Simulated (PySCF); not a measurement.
**FCI/STO-3G run of SrO (SMILES [O][Sr])**

What is the vertical singlet–triplet gap of SrO at FCI/STO-3G? Input form: a Python script.

The results are computed with PySCF 2.14.0.

9 further runs of the same task are left out: 2 that didn't finish, 7 set aside as unsound or not needed.

### Step 1. Starting point

SrO: 2 atoms, total charge 0, spin state singlet. As SMILES, `[O][Sr]`. Geometry: relaxed at PBE0-D4/def2-TZVP.

Bond lengths: O1–Sr2 1.912 Å.

### Step 2. The energy at FCI/STO-3G

Contents of calc.py:

```python
from pyscf import gto, mcscf
from pyscf import fci

mol = gto.M(
    atom='''
O        0.000000       0.000000       0.045510
Sr       0.000000       0.000000       1.957660
''',
    basis='sto-3g',
    verbose=3,
    spin=0,
    max_memory=1860,
)

myscf = mol.RHF()
myscf.conv_tol = 1e-10
myscf.kernel()
if not myscf.converged:
    myscf = myscf.newton().run(myscf.mo_coeff, myscf.mo_occ)

cas = mcscf.CASCI(myscf, myscf.mo_coeff.shape[-1] - 15, (mol.nelec[0] - 15, mol.nelec[1] - 15))  # full CI above the frozen core
cas.fcisolver = fci.direct_spin0.FCI(mol)  # even spin states alone
cas.kernel()
print('<S^2> = %.4f' % cas.fcisolver.spin_square(cas.ci, cas.ncas, cas.nelecas)[0])
energy = cas.e_tot
print('E = %.10f Eh' % energy)
```

On the command line:

```console
OMP_NUM_THREADS=1 python calc.py
```

Output:

```text
converged SCF energy = -3172.71610177187
CASCI E = -3172.84035375401  E(CI) = -61.2640434004247  S^2 = 0.0000000
<S^2> = 0.0000
E = -3172.8403537540 Eh
```

It took 4.5 s on 1 thread of Arm Neoverse V1, shared host; peak memory 0.17 GiB.

### Step 3. The triplet at the same level

Contents of calc.py:

```python
from pyscf import gto, scf, mcscf

system = gto.M(
    atom=[
    ('O', (0.000000, 0.000000, 0.045510)),
    ('Sr', (-0.000000, -0.000000, 1.957660)),
],
    verbose=3,
    charge=0,
    max_memory=1860,
    basis='sto-3g',
    spin=2,
)

calc0 = scf.ROHF(system)
calc0.conv_tol = 1e-10
calc0.kernel()
if not calc0.converged:
    calc0 = calc0.newton().run(calc0.mo_coeff, calc0.mo_occ)

cas = mcscf.CASCI(calc0, calc0.mo_coeff.shape[-1] - 15, (system.nelec[0] - 15, system.nelec[1] - 15))  # full CI above the frozen core
cas.fix_spin_(ss=2.0)
cas.kernel()
e_final = cas.e_tot
print('E = %.10f Eh' % e_final)
```

On the command line:

```console
OMP_NUM_THREADS=1 python calc.py
```

Output:

```text
converged SCF energy = -3172.77567076937
CASCI E = -3172.80803516638  E(CI) = -61.2323520302689  S^2 = 2.0000000
E = -3172.8080351664 Eh
```

It took 5.1 s on 1 thread of Arm Neoverse V1, shared host; peak memory 0.15 GiB.

### Step 4. What came out

Level: FCI/STO-3G, 15 core orbitals frozen.

```
                                             quantity           value
                                singlet: total energy  -3172.84035 Eh
        singlet: dipole moment (Hartree–Fock density)          1.70 D
         singlet: HOMO energy (Hartree–Fock orbitals)        -1.47 eV
         singlet: LUMO energy (Hartree–Fock orbitals)         7.14 eV
       singlet: HOMO–LUMO gap (Hartree–Fock orbitals)         8.61 eV
singlet: correlation energy (15 core orbitals frozen)      -124.3 mEh
                                triplet: total energy  -3172.80804 Eh
        triplet: dipole moment (Hartree–Fock density)          3.91 D
triplet: correlation energy (15 core orbitals frozen)       -32.4 mEh
     vertical energy of the triplet above the singlet        0.879 eV
```

What this shows: At this shape the triplet lies 0.88 eV (84.9 kJ/mol) above the singlet. In a minimal basis such a difference can be off by several eV, whatever the method. Relativity is left out (singlet) although the molecule holds a heavy atom. Relativity is left out (triplet) although the molecule holds a heavy atom.
